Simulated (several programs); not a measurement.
# What each method gives for Mg2TeS (ordering on wurtzite)

Mg2TeS, ordered on the wurtzite lattice (P3m1) with 4 atoms a cell, relaxed with r2SCAN in the unnamed code, was computed with several methods. It is trigonal, P3m1 (No. 156); conventional cell a = 4.292 Å, c = 6.981 Å, 27.84 Å³ an atom. S has 4 Mg at 2.44–2.55 Å; Te has 4 Mg at 2.72–2.80 Å; Mg has 1 S at 2.44 Å and 3 Te at 2.72 Å; Mg has 3 S at 2.55 Å and 1 Te at 2.80 Å. Note: simulated data, non-magnetic, for a generated structure that need not be the stable one.

```cif
data_structure
_symmetry_space_group_name_H-M 'P 1'
_symmetry_Int_Tables_number 1
_cell_length_a 4.2920
_cell_length_b 4.2920
_cell_length_c 6.9812
_cell_angle_alpha 90.000
_cell_angle_beta 90.000
_cell_angle_gamma 120.000
_cell_volume 111.37
loop_
_atom_site_label
_atom_site_type_symbol
_atom_site_fract_x
_atom_site_fract_y
_atom_site_fract_z
_atom_site_occupancy
S1 S 0.66667 0.33333 0.00578 1
Te1 Te 0.33333 0.66667 0.49519 1
Mg1 Mg 0.66667 0.33333 0.65560 1
Mg2 Mg 0.33333 0.66667 0.09343 1
```

Gaps and times are for a single point on this cell; volume and bulk modulus come from each method's own relaxation or energy curve at fixed shape, which is too stiff where a cell has free coordinates or axes. Times are rough, from shared hosts (Arm Neoverse V1; Arm Neoverse V2). A dagger marks a closed or tiny gap in a crystal that DFT finds insulating: a failure of the method or a wrong SCF state. A double dagger marks a value from a curve with shape and coordinates held. A star marks a curve whose lowest point is an end point. PM6 (MOPAC), PM7 (MOPAC), GFN1-xTB (tblite), GFN2-xTB (tblite) treat a cluster of cells at its zone centre, which samples few k points: where these miss a band edge, the gap comes out too large for that reason alone. Gaps from k meshes are read at a limited set of points (mesh, symmetry points, PBE's band edges), so each method's own least gap may be somewhat smaller. xTB and the PM methods were fitted mostly to molecules, and can miss a solid's gap by electronvolts. Minimal bases can be far off for gaps. Times of the plane-wave ladder aren't listed, since it ran on unlike processors and cards. GLLB-SC's gap includes the derivative discontinuity. G0W0 is at finite bands, cutoff and mesh. d marks a direct gap, i an indirect one (no mark: not told apart), a dash a value that wasn't computed or didn't pass its checks.

```csv
method,kind,gap (eV),own volume (Å³/atom),bulk modulus (GPa),atoms computed,processor time
light PBE (260 eV and a coarse mesh),light plane-wave,1.58 d,28.27‡,46‡,4,2.7 s
GFN1-xTB (tblite),tight binding,0.02†,25.28*‡,52*‡,cluster,–
PM7 (MOPAC),semi-empirical,6.06,–,–,cluster,–
PM6 (MOPAC),semi-empirical,2.98,–,–,cluster,–
GFN2-xTB (tblite),tight binding,0.11†,–,–,cluster,–
PBE/SZV (CP2K),small basis,0.50 d,–,–,4,–
PBE/DZVP (CP2K),small basis,1.38 d,–,–,4,–
PBE,semilocal,1.58 d,28.35,43‡,4,–
PBE/single zeta (GPAW),small basis,1.45 d,–,–,4,–
GLLB-SC (GPAW),model potential,3.47,–,–,4,–
r2SCAN,semilocal,2.15 d,27.84,47‡,4,–
G0W0@PBE (140 eV screening cutoff),many-body,2.88,–,–,4,–
```

Against r2SCAN (2.15 eV) and with closed or daggered gaps left aside, the nearest gap at the points sampled is that of light PBE (260 eV and a coarse mesh) (-0.57 eV) and the farthest that of PM7 (MOPAC) (+3.91 eV). r2SCAN is only a yardstick of convenience: semilocal gaps usually lie below measured ones, which GLLB-SC and hybrids aim to mend.

Volumes against r2SCAN's: PBE +1.8 %.

No spin-orbit coupling is included; it can move band edges with weight on the heavy atoms by tenths of an eV.
